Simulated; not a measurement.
**Ta2Pt2I (element-swapped structure): how the settings move a single-point run**

Question: which choices in the input matter for Ta2Pt2I (element-swapped structure)?

Computed with an electronic-structure code (reference: DFT r2SCAN, plane waves, PAW, scalar-relativistic, no spin polarisation, unless a step's input says otherwise).

## 1. The system as given

The structure is hexagonal, space group P6_3/mmc (No. 194). The conventional cell has a = 3.825 Å, b = 3.825 Å, c = 16.775 Å, α = 90.00°, β = 90.00°, γ = 120.00°. Around Ta (site symmetry 3m) lie 6 Pt at 2.84 to 2.90 Å and 3 I at 3.23 Å. Around I (site symmetry -6m2) lie 6 Ta at 3.23 Å. Pt (site symmetry 3m) is surrounded by 3 Pt at 2.21 Å.

Structure file:

```xyz
10
Lattice="3.8253 0.0000 0.0000 -1.9127 3.3128 0.0000 0.0000 0.0000 16.7750" Properties=species:S:1:pos:R:3 pbc="T T T"
Ta    0.0000    0.0000    6.5553
Ta    0.0000    0.0000   14.9429
Ta    0.0000    0.0000    1.8322
Ta    0.0000    0.0000   10.2197
I     1.9129    1.1042    4.1938
I     0.0002    2.2087   12.5813
Pt    1.9129    1.1042    8.4315
Pt    0.0002    2.2087    0.0440
Pt    1.9129    1.1042   16.7311
Pt    0.0000    2.2083    8.3436
```

## 2. Reference

Contents of input.yaml:

```yaml
crystal:
  lattice:
    - [3.825335, 0.0, 0.0]
    - [-1.912668, 3.31284, 0.0]
    - [0.0, 0.0, 16.775021]
  atoms:
    - { symbol: Ta, position: [0.0, 0.0, 0.39078] }
    - { symbol: Ta, position: [0.0, 0.0, 0.89078] }
    - { symbol: Ta, position: [0.0, 0.0, 0.10922] }
    - { symbol: Ta, position: [0.0, 0.0, 0.60922] }
    - { symbol: I, position: [0.6667, 0.3333, 0.25] }
    - { symbol: I, position: [0.3334, 0.6667, 0.75] }
    - { symbol: Pt, position: [0.6667, 0.3333, 0.50262] }
    - { symbol: Pt, position: [0.3334, 0.6667, 0.00262] }
    - { symbol: Pt, position: [0.6667, 0.3333, 0.99738] }
    - { symbol: Pt, position: [0.3333, 0.6666, 0.49738] }
  symmetry: { tolerance: 0.0003 }
kpoints:
  mp_grid: { grid: [5, 5, 1], shift: [0, 0, 0] }
magnetization:
  spin_polarized: false
scf:
  occupations: { method: fermi_dirac, width: 0.0112 }
hamiltonian:
  pseudopotentials: { kind: paw }
  xc: r2scan
basis:
  ecutwfc: 500
output:
  forces: true
  stress: true
  eigenvalues: true
  write_density: true
  write_potential: true
  elf: true
  volumetric_format: npy
```

Started as:

```bash
$ dft run input.yaml --threads 1 --pin off --max-ram 2560MiB --backend cpu --events-out ev --progress --plain --runs-dir out
```

Output, cut to the lines that bear on the results:

```text
Warning: the atoms were moved onto the symmetric positions of the space group found under crystal.symmetry.tolerance 3.0e-4 (fractional; no operation is sought that the atoms, as they stand in a round, miss by more than twice it, and no atom is moved by as much as it), and the run uses [...]
Warning: RAYON_NUM_THREADS=1 ignored (pool sized by the plan → 1); use --threads N
[...]
Pseudopotentials: kind: paw
Pseudopotential: Ta, paw, valence charge 13, recommended cutoff 500 eV (meta_gga), Ta.paw
Pseudopotential: I, paw, valence charge 17, recommended cutoff 500 eV (meta_gga), I.paw
Pseudopotential: Pt, paw, valence charge 18, recommended cutoff 500 eV (meta_gga), Pt.paw
Functional definition: r2SCAN
[...]
Crystal: 10 atoms, lattice volume = 212.585 Å³
Basis set: ecut = 500 eV, 5311 PW (Γ), exchange–correlation on 120×120×500 points (64 copies of the dense FFT grid, shifted against one another)
Bands: 95, of which v1, the nominal top of the filled ones, is band 79 counted from 1 (78 counted from 0)
Symmetry: 24 space group operations
Space group: P63/mmc (ITA 194), of the structure as read, at distance tolerance 1.8e-3 Å
k-points: 5 of 25
[...]
SCF iter   1: F=—  HF=-104967.320886 eV  |F-HF|=—  |Δ(HF+E_count)|=         —  Δρ=1.27e-2  dr2=2.62e-1  dr2_τ=2.48e-1  ethr=1.77e-3  ⟨swp⟩=5.8  Hψ=1693  notcnv=0  defer=1
[...]
SCF iter  10: F=-104967.411480 eV  HF=-104967.411480 eV  |F-HF|=7.65e-9  |Δ(HF+E_count)|=   6.59e-9  Δρ=1.86e-6  dr2=1.83e-8  dr2_τ=7.67e-10  ethr=6.33e-11  ⟨swp⟩=13.8  Hψ=3235  notcnv=0
[...]
SCF converged after 10 iterations
Free energy (F): -104967.411480 eV
[...]
E sigma→0 (E₀):  -104967.407939 eV
Entropy (-TS):   -0.007082 eV (-0.708 meV/atom)
Fermi energy:    17.077591 eV
[...]
--- Forces (eV/Å), atoms counted from 1 ---
  atom   1  Ta    -0.00000000     0.00000000     1.17288436
  atom   2  Ta    -0.00000000    -0.00000000     1.17288436
  atom   3  Ta     0.00000000     0.00000000    -1.17288436
  atom   4  Ta    -0.00000000    -0.00000000    -1.17288436
  atom   5  I      0.00000000     0.00000000     0.00000000
  atom   6  I     -0.00000000    -0.00000000     0.00000000
  atom   7  Pt     0.00000000     0.00000000     0.58349310
  atom   8  Pt    -0.00000000    -0.00000000     0.58349310
[...]
--- Stress (GPa, compression-positive) ---
       36.891259       0.000000      -0.000000
        0.000000      36.891259      -0.000000
       -0.000000      -0.000000     -14.337567
  P = ⅓ Tr σ = 19.8150 GPa (198.150 kbar)
--- Band table (eV; the first three rows and the last of 5) ---
[...]
```

It took 20 s on 1 thread of Arm Neoverse V2, shared host; peak memory 0.98 GiB.

## 3. The same system, input altered

Changes to input.yaml since step 2:

```diff
@@ -23,2 +23,4 @@
   occupations: { method: fermi_dirac, width: 0.0112 }
+  convergence: { dr2_threshold: 1.0e-11 }
+  lower_state_search: standard
 hamiltonian:
@@ -32,5 +34,2 @@
   eigenvalues: true
-  write_density: true
-  write_potential: true
-  elf: true
-  volumetric_format: npy
+total_charge: 1
```

Started as:

```bash
$ dft run input.yaml --threads 1 --pin off --max-ram 2560MiB --backend cpu --events-out ev --progress --plain --runs-dir out
```

Output, cut to the lines that bear on the results:

```text
Warning: the atoms were moved onto the symmetric positions of the space group found under crystal.symmetry.tolerance 3.0e-4 (fractional; no operation is sought that the atoms, as they stand in a round, miss by more than twice it, and no atom is moved by as much as it), and the run uses [...]
Warning: RAYON_NUM_THREADS=1 ignored (pool sized by the plan → 1); use --threads N
[...]
[... 5 set-up lines as earlier in the session ...]
[...]
Crystal: 10 atoms, lattice volume = 212.585 Å³
Basis set: ecut = 500 eV, 5311 PW (Γ), exchange–correlation on 120×120×500 points (64 copies of the dense FFT grid, shifted against one another)
Bands: 95, of which v1, the nominal top of the filled ones, is band 79 counted from 1 (78 counted from 0)
[... 1 set-up line as earlier in the session ...]
[...]
SCF iter  15: F=-104984.428990 eV  HF=-104984.428990 eV  |F-HF|=1.46e-11  |Δ(HF+E_count)|=  1.46e-11  Δρ=4.63e-8  dr2=8.32e-12  dr2_τ=3.06e-13  ethr=1.00e-12  ⟨swp⟩=11.2  Hψ=2641  notcnv=0
[...]
SCF converged after 15 iterations
Free energy (F): -104984.428990 eV
[...]
E sigma→0 (E₀):  -104984.425596 eV
Entropy (-TS):   -0.006788 eV (-0.679 meV/atom)
Fermi energy:    16.978102 eV
[...]
--- Forces (eV/Å), atoms counted from 1 ---
  atom   1  Ta     0.00000000     0.00000000     1.11095797
  atom   2  Ta    -0.00000000    -0.00000000     1.11095797
  atom   3  Ta     0.00000000     0.00000000    -1.11095797
  atom   4  Ta     0.00000000    -0.00000000    -1.11095797
  atom   5  I      0.00000000     0.00000000     0.00000000
  atom   6  I      0.00000000    -0.00000000     0.00000000
  atom   7  Pt     0.00000000     0.00000000     0.66625762
  atom   8  Pt    -0.00000000    -0.00000000     0.66625762
[...]
--- Stress (GPa, compression-positive) ---
       37.460573       0.000000       0.000000
        0.000000      37.460573       0.000000
        0.000000       0.000000     -14.153369
  P = ⅓ Tr σ = 20.2559 GPa (202.559 kbar)
--- Band table (eV; the first three rows and the last of 5) ---
[...]
```

Run time: 25 s. Hardware: 1 thread of Arm Neoverse V2, shared host; peak memory 1 GiB.

## 4. Can this result be trusted?

This run ends as converged, with warnings (structure snapped to symmetry). Its log warns: «the atoms were moved onto the symmetric positions of the space group found under crystal.symmetry.tolerance 3.0e-4 (fractional; no operation is sought that the atoms ...»

The suspect setting: total_charge is 1. The typed charge changes the electron count, so this is no longer the system that was meant.

To undo it: delete total_charge (the default then holds).

Total energies don't compare across a change of charge; the pressure goes from 19.8 to 20.3 GPa and the largest force goes from 1.17 to 1.11 eV/Å. The search for lower states changed too.

## 5. Changing settings: ecutwfc 600 eV

Changes to input.yaml since step 2:

```diff
@@ -27,3 +27,3 @@
 basis:
-  ecutwfc: 500
+  ecutwfc: "600 eV"
 output:
```

Started as:

```bash
$ dft run input.yaml --threads 1 --pin off --max-ram 2560MiB --backend cpu --events-out ev --progress --plain --runs-dir out
```

Output, cut to the lines that bear on the results:

```text
Warning: the atoms were moved onto the symmetric positions of the space group found under crystal.symmetry.tolerance 3.0e-4 (fractional; no operation is sought that the atoms, as they stand in a round, miss by more than twice it, and no atom is moved by as much as it), and the run uses [...]
Warning: RAYON_NUM_THREADS=1 ignored (pool sized by the plan → 1); use --threads N
[...]
[... 5 set-up lines as earlier in the session ...]
[...]
Crystal: 10 atoms, lattice volume = 212.585 Å³
Basis set: ecut = 600 eV, 7189 PW (Γ), exchange–correlation on 128×128×540 points (64 copies of the dense FFT grid, shifted against one another)
Bands: 95, of which v1, the nominal top of the filled ones, is band 79 counted from 1 (78 counted from 0)
[... 1 set-up line as earlier in the session ...]
[...]
SCF iter  10: F=-104967.424376 eV  HF=-104967.424376 eV  |F-HF|=9.58e-9  |Δ(HF+E_count)|=   4.26e-9  Δρ=1.96e-6  dr2=2.06e-8  dr2_τ=9.44e-10  ethr=6.33e-11  ⟨swp⟩=13.8  Hψ=3303  notcnv=0
[...]
SCF converged after 10 iterations
Free energy (F): -104967.424376 eV
[...]
E sigma→0 (E₀):  -104967.420834 eV
Entropy (-TS):   -0.007084 eV (-0.708 meV/atom)
Fermi energy:    17.077565 eV
[...]
--- Forces (eV/Å), atoms counted from 1 ---
  atom   1  Ta    -0.00000000     0.00000000     1.17274395
  atom   2  Ta     0.00000000    -0.00000000     1.17274395
  atom   3  Ta     0.00000000     0.00000000    -1.17274395
  atom   4  Ta     0.00000000    -0.00000000    -1.17274395
  atom   5  I      0.00000000     0.00000000     0.00000000
  atom   6  I      0.00000000    -0.00000000     0.00000000
  atom   7  Pt     0.00000000     0.00000000     0.58321066
  atom   8  Pt     0.00000000    -0.00000000     0.58321066
[...]
--- Stress (GPa, compression-positive) ---
       36.887705       0.000000      -0.000000
       -0.000000      36.887705       0.000000
       -0.000000       0.000000     -14.340709
  P = ⅓ Tr σ = 19.8116 GPa (198.116 kbar)
--- Band table (eV; the first three rows and the last of 5) ---
[...]
```

Run time: 26 s. Hardware: 1 thread of Arm Neoverse V2, shared host; peak memory 1.1 GiB.

Changing the cutoff moves the energy by -1.3 meV/atom. More plane waves (600 against 500 eV) lower the energy, so the reference carries about that much basis error.

## 6. Changed: mp_grid.grid [2, 2, 1], pseudopotentials.kind nc, pseudopotentials.accuracy standard

Changes to input.yaml since step 2:

```diff
@@ -18,3 +18,3 @@
 kpoints:
-  mp_grid: { grid: [5, 5, 1], shift: [0, 0, 0] }
+  mp_grid: { grid: [2, 2, 1], shift: [0, 0, 0] }
 magnetization:
@@ -24,3 +24,3 @@
 hamiltonian:
-  pseudopotentials: { kind: paw }
+  pseudopotentials: { kind: nc, accuracy: standard }
   xc: r2scan
@@ -32,5 +32 @@
   eigenvalues: true
-  write_density: true
-  write_potential: true
-  elf: true
-  volumetric_format: npy
```

Started as:

```bash
$ dft run input.yaml --threads 1 --pin off --max-ram 2560MiB --backend cpu --events-out ev --progress --plain --runs-dir out
```

Output, cut to the lines that bear on the results:

```text
Warning: the atoms were moved onto the symmetric positions of the space group found under crystal.symmetry.tolerance 3.0e-4 (fractional; no operation is sought that the atoms, as they stand in a round, miss by more than twice it, and no atom is moved by as much as it), and the run uses [...]
Warning: basis.ecutwfc = 500 eV is below the records' recommended 1142.878222 eV, and the density's cutoff is lower with it unless basis.ecutrho_ratio is high enough to keep the records' density cutoff: compare with a run at a higher cutoff
Warning: hamiltonian.xc reads the kinetic-energy density τ on the library's norm-conserving files, and those of Ta, I, Pt were made for PBE. This build holds files of Ta, I, Pt that were made for r²SCAN, which a deck under this functional can read where it names no table [...]
Warning: RAYON_NUM_THREADS=1 ignored (pool sized by the plan → 1); use --threads N
[...]
Pseudopotentials: kind: nc
Pseudopotential: Ta, nc, valence charge 13, recommended cutoff 789.130201 eV (normal), Ta.nc.paw (PseudoDojo's, or run here from an input of PseudoDojo's; its table is named by hamiltonian.pseudopotentials.accuracy)
[...]
Bands: 83, of which v1, the nominal top of the filled ones, is band 69 counted from 1 (68 counted from 0)
[... 2 set-up lines as earlier in the session ...]
k-points: 2 of 4
[...]
SCF iter   1: F=—  HF=-22289.668266 eV  |F-HF|=—  |Δ(HF+E_count)|=         —  Δρ=1.70e-1  dr2=1.20e2  dr2_τ=3.60e1  ethr=3.10e-3  ⟨swp⟩=6.0  Hψ=597  notcnv=0
[...]
SCF iter  11: F=-22277.205485 eV  HF=-22277.205485 eV  |F-HF|=1.42e-8  |Δ(HF+E_count)|=   1.12e-7  Δρ=2.95e-6  dr2=3.10e-8  dr2_τ=5.62e-9  ethr=7.25e-11  ⟨swp⟩=12.5  Hψ=854  notcnv=0
[...]
SCF converged after 11 iterations
Free energy (F): -22277.205485 eV
[...]
E sigma→0 (E₀):  -22277.200107 eV
Entropy (-TS):   -0.010755 eV (-1.076 meV/atom)
Fermi energy:    16.133262 eV
[...]
--- Forces (eV/Å), atoms counted from 1 ---
  atom   1  Ta     0.00000000     0.00000000     2.58151581
  atom   2  Ta     0.00000000    -0.00000000     2.58151581
  atom   3  Ta    -0.00000000     0.00000000    -2.58151581
  atom   4  Ta     0.00000000    -0.00000000    -2.58151581
  atom   5  I     -0.00000000    -0.00000000     0.00000000
  atom   6  I      0.00000000     0.00000000     0.00000000
  atom   7  Pt     0.00000000    -0.00000000     1.19069145
  atom   8  Pt     0.00000000     0.00000000     1.19069145
[...]
--- Stress (GPa, compression-positive) ---
       45.629596      -0.000000      -0.000000
       -0.000000      45.629596      -0.000000
       -0.000000      -0.000000     -21.225470
  P = ⅓ Tr σ = 23.3446 GPa (233.446 kbar)
--- Band table (eV) ---
[...]
```

Run time: 7.7 s. Hardware: 1 thread of Arm Neoverse V2, shared host; peak memory 0.7 GiB.

A change of potentials puts the total energy on another scale; the pressure goes from 19.8 to 23.3 GPa and the largest force goes from 1.17 to 2.58 eV/Å. The k-point mesh changed too. The cutoff is far under what these potentials recommend, so these values carry a basis error that can be large.

## 7. Variant: accuracy high

Changes to input.yaml since step 2:

```diff
@@ -32,5 +32,2 @@
   eigenvalues: true
-  write_density: true
-  write_potential: true
-  elf: true
-  volumetric_format: npy
+accuracy: high
```

Started as:

```bash
$ dft run input.yaml --threads 1 --pin off --max-ram 2560MiB --backend cpu --events-out ev --progress --plain --runs-dir out
```

Output, cut to the lines that bear on the results:

```text
Warning: the atoms were moved onto the symmetric positions of the space group found under crystal.symmetry.tolerance 3.0e-4 (fractional; no operation is sought that the atoms, as they stand in a round, miss by more than twice it, and no atom is moved by as much as it), and the run uses [...]
Warning: RAYON_NUM_THREADS=1 ignored (pool sized by the plan → 1); use --threads N
[...]
[... 5 set-up lines as earlier in the session ...]
[...]
Crystal: 10 atoms, lattice volume = 212.585 Å³
Basis set: ecut = 500 eV, 5311 PW (Γ), exchange–correlation on 160×160×720 points (125 copies of the dense FFT grid, shifted against one another)
Bands: 95, of which v1, the nominal top of the filled ones, is band 79 counted from 1 (78 counted from 0)
[... 1 set-up line as earlier in the session ...]
[...]
SCF iter  13: F=-104967.411480 eV  HF=-104967.411480 eV  |F-HF|=1.46e-11  |Δ(HF+E_count)|=  1.16e-10  Δρ=8.17e-8  dr2=3.34e-11  dr2_τ=2.56e-12  ethr=1.00e-12  ⟨swp⟩=4.0  Hψ=1515  notcnv=0
[...]
SCF converged after 13 iterations
Free energy (F): -104967.411480 eV
[...]
E sigma→0 (E₀):  -104967.407939 eV
Entropy (-TS):   -0.007081 eV (-0.708 meV/atom)
Fermi energy:    17.077581 eV
[...]
--- Forces (eV/Å), atoms counted from 1 ---
  atom   1  Ta     0.00000000     0.00000000     1.17295454
  atom   2  Ta    -0.00000000    -0.00000000     1.17295454
  atom   3  Ta     0.00000000     0.00000000    -1.17295454
  atom   4  Ta    -0.00000000    -0.00000000    -1.17295454
  atom   5  I      0.00000000     0.00000000     0.00000000
  atom   6  I     -0.00000000    -0.00000000     0.00000000
  atom   7  Pt     0.00000000     0.00000000     0.58352623
  atom   8  Pt    -0.00000000    -0.00000000     0.58352623
[...]
--- Stress (GPa, compression-positive) ---
       36.891417      -0.000000       0.000000
       -0.000000      36.891417       0.000000
        0.000000       0.000000     -14.337746
  P = ⅓ Tr σ = 19.8150 GPa (198.150 kbar)
--- Band table (eV; the first three rows and the last of 5) ---
[...]
```

Run time: 23 s. Hardware: 1 thread of Arm Neoverse V2, shared host; peak memory 1.7 GiB.

The changed input (accuracy level) leaves the energy the same to the digits printed.

## 8. All runs together

```
                                                                                    run     ending   energy change  pressure (GPa)  gap (eV)  force (eV/Å)  cycles   time
                                                                              reference  converged               0            19.8      0.00          1.17      10   20 s
                  1: dr2_threshold 1.0e-11, lower_state_search standard, total_charge 1  converged  not comparable            20.3      0.00          1.11      15   25 s
                                                                      2: ecutwfc 600 eV  converged   -1.3 meV/atom            19.8      0.00          1.17      10   26 s
3: mp_grid.grid [2, 2, 1], pseudopotentials.kind nc, pseudopotentials.accuracy standard  converged  not comparable            23.3      0.00          2.58      11  7.7 s
                                                                       4: accuracy high  converged    0.0 meV/atom            19.8      0.00          1.17      13   23 s
```

Times don't compare one to one where runs were asked for different outputs or read a saved state (see the inputs); cycles may leave out searches for a lower state.

Residual by cycle in the longest SCF loop of each run; runs are numbered as in the table. The quantity is the density residual dr2, in eV.

```
cycle  reference    run 1   run 2   run 3    run 4
    1      0.262     22.3   0.263     120    0.262
    2     0.0719     1.36  0.0723    39.8   0.0719
    4    0.00229    0.242  0.0023    6.22  0.00229
    5     3.2e-4   0.0688  3.2e-4   0.947   3.2e-4
    6     5.0e-5  0.00364  4.7e-5  0.0349   5.0e-5
    7     9.0e-6   5.0e-4  9.6e-6  0.0294   9.0e-6
    9     2.0e-7   2.1e-6  1.9e-7  2.8e-6   2.0e-7
   10     1.8e-8   2.2e-7  2.1e-8  9.8e-7   1.9e-8
   11          -   1.2e-7       -  3.1e-8   3.3e-9
   12          -   1.4e-8       -       -  2.9e-10
   14          -  3.9e-10       -       -        -
   15          -  8.3e-12       -       -        -
```

Of the converged runs whose energies compare with the reference's, «ecutwfc 600 eV» moves the energy most (-1.3 meV/atom) and «accuracy high» least (0.0 meV/atom). Run 3 ran under the cutoff that the potentials recommend, as the log warns, so basis error is mixed into its values, and swamps them where the cutoff is far short. The structure is not at rest: the sound run finds 20 GPa, so these are no properties of the relaxed crystal. 

The reference is no final answer either: it is run without spin, though an odd electron count or open d shells could carry moments; its mesh is coarse for a cell with so small a gap or none; the structure is made up and not relaxed.
